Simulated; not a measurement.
# MgGaC6N6: the cost of one run

Computed with an electronic-structure code (DFT PBE, scalar-relativistic, plane waves, PAW, unless a step's input says otherwise).

1 further run of the same task is left out (set aside as unsound or not needed). Runs told in other sessions of the task aren't counted.

### Step 1. The system as given

It takes space group Fm-3m (No. 225, cubic). The conventional cell has a = 10.957 Å, b = 10.957 Å, c = 10.957 Å, α = 90.00°, β = 90.00°, γ = 90.00°. Around Mg (site symmetry m-3m) lie 6 C at 2.28 Å. Ga (site symmetry m-3m) has 6 N at 2.03 Å in its first shell of neighbours. C (site symmetry 4mm) is surrounded by 1 N at 1.17 Å. N (site symmetry 4mm) has 1 C at 1.17 Å and 1 Ga at 2.03 Å in its first shell of neighbours.

Coordinates:

```
CELL_PARAMETERS angstrom
0.00000 5.47858 5.47858
5.47858 0.00000 5.47858
5.47858 5.47858 0.00000
ATOMIC_POSITIONS crystal
Mg 0.00000 0.00000 0.00000
Ga 0.50000 0.50000 0.50000
C 0.79183 0.20817 0.20817
C 0.20817 0.79183 0.20817
C 0.20817 0.20817 0.79183
C 0.20817 0.79183 0.79183
C 0.79183 0.20817 0.79183
C 0.79183 0.79183 0.20817
N 0.68549 0.31451 0.31451
N 0.31451 0.68549 0.31451
N 0.31451 0.31451 0.68549
N 0.31451 0.68549 0.68549
N 0.68549 0.31451 0.68549
N 0.68549 0.68549 0.31451
```

It is the end of an earlier relaxation with the same method, from a generated guess; it needn't be the stable form of this composition. At a tolerance of 0.05 Å it has space group Fm-3m (No. 225); it has 23.49 Å³/atom, an uncorrected energy of +0.50 eV/atom over the elements.

### Step 2. Electronic structure at the relaxed geometry

The input, input.yaml:

```yaml
crystal:
  lattice:
    - [0.0, 5.4785824228, 5.4785824228]
    - [5.4785824228, 0.0, 5.4785824228]
    - [5.4785824228, 5.4785824228, 0.0]
  atoms:
    - { symbol: Mg, position: [0.0, 0.0, 0.0] }
    - { symbol: Ga, position: [0.5, 0.5, 0.5] }
    - { symbol: C, position: [0.7918344316, 0.2081655684, 0.2081655684] }
    - { symbol: C, position: [0.2081655684, 0.7918344316, 0.2081655684] }
    - { symbol: C, position: [0.2081655684, 0.2081655684, 0.7918344316] }
    - { symbol: C, position: [0.2081655684, 0.7918344316, 0.7918344316] }
    - { symbol: C, position: [0.7918344316, 0.2081655684, 0.7918344316] }
    - { symbol: C, position: [0.7918344316, 0.7918344316, 0.2081655684] }
    - { symbol: "N", position: [0.6854926089, 0.3145073911, 0.3145073911] }
    - { symbol: "N", position: [0.3145073911, 0.6854926089, 0.3145073911] }
    - { symbol: "N", position: [0.3145073911, 0.3145073911, 0.6854926089] }
    - { symbol: "N", position: [0.3145073911, 0.6854926089, 0.6854926089] }
    - { symbol: "N", position: [0.6854926089, 0.3145073911, 0.6854926089] }
    - { symbol: "N", position: [0.6854926089, 0.6854926089, 0.3145073911] }
basis:
  ecutwfc: 420
kpoints:
  mp_grid: { grid: [6, 6, 6] }
  band_path:
    path:
      - [[0.0, 0.0, 0.0], [0.5, 0.0, 0.5], [0.625, 0.25, 0.625]]
      - [[0.375, 0.375, 0.75], [0.0, 0.0, 0.0], [0.5, 0.5, 0.5], [0.5, 0.25, 0.75], [0.5, 0.0, 0.5]]
    npoints: 10
hamiltonian:
  xc: pbe
scf:
  occupations: { method: gaussian, width: 0.1 }
  n_extra_bands: 35
output:
  forces: true
  stress: true
  eigenvalues: true
  populations: true
  dos: { projected: true, de: 0.02, nscf_kmesh: { grid: [8, 8, 8] } }
  bader: false
  write_density: true
  write_potential: true
  elf: true
  volumetric_format: npy
```

On the command line:

```
> dft run input.yaml --threads 1 --pin off --max-ram 2560MiB --backend cpu --events-out ev --progress --plain --runs-dir out
```

**Question.** How long does this run take on 1 thread of Intel Xeon Platinum 8259CL at 2.50GHz (Skylake/Cascade Lake), shared host, and how much memory does it need?

About 89 s, with a peak of 1.1 GiB.
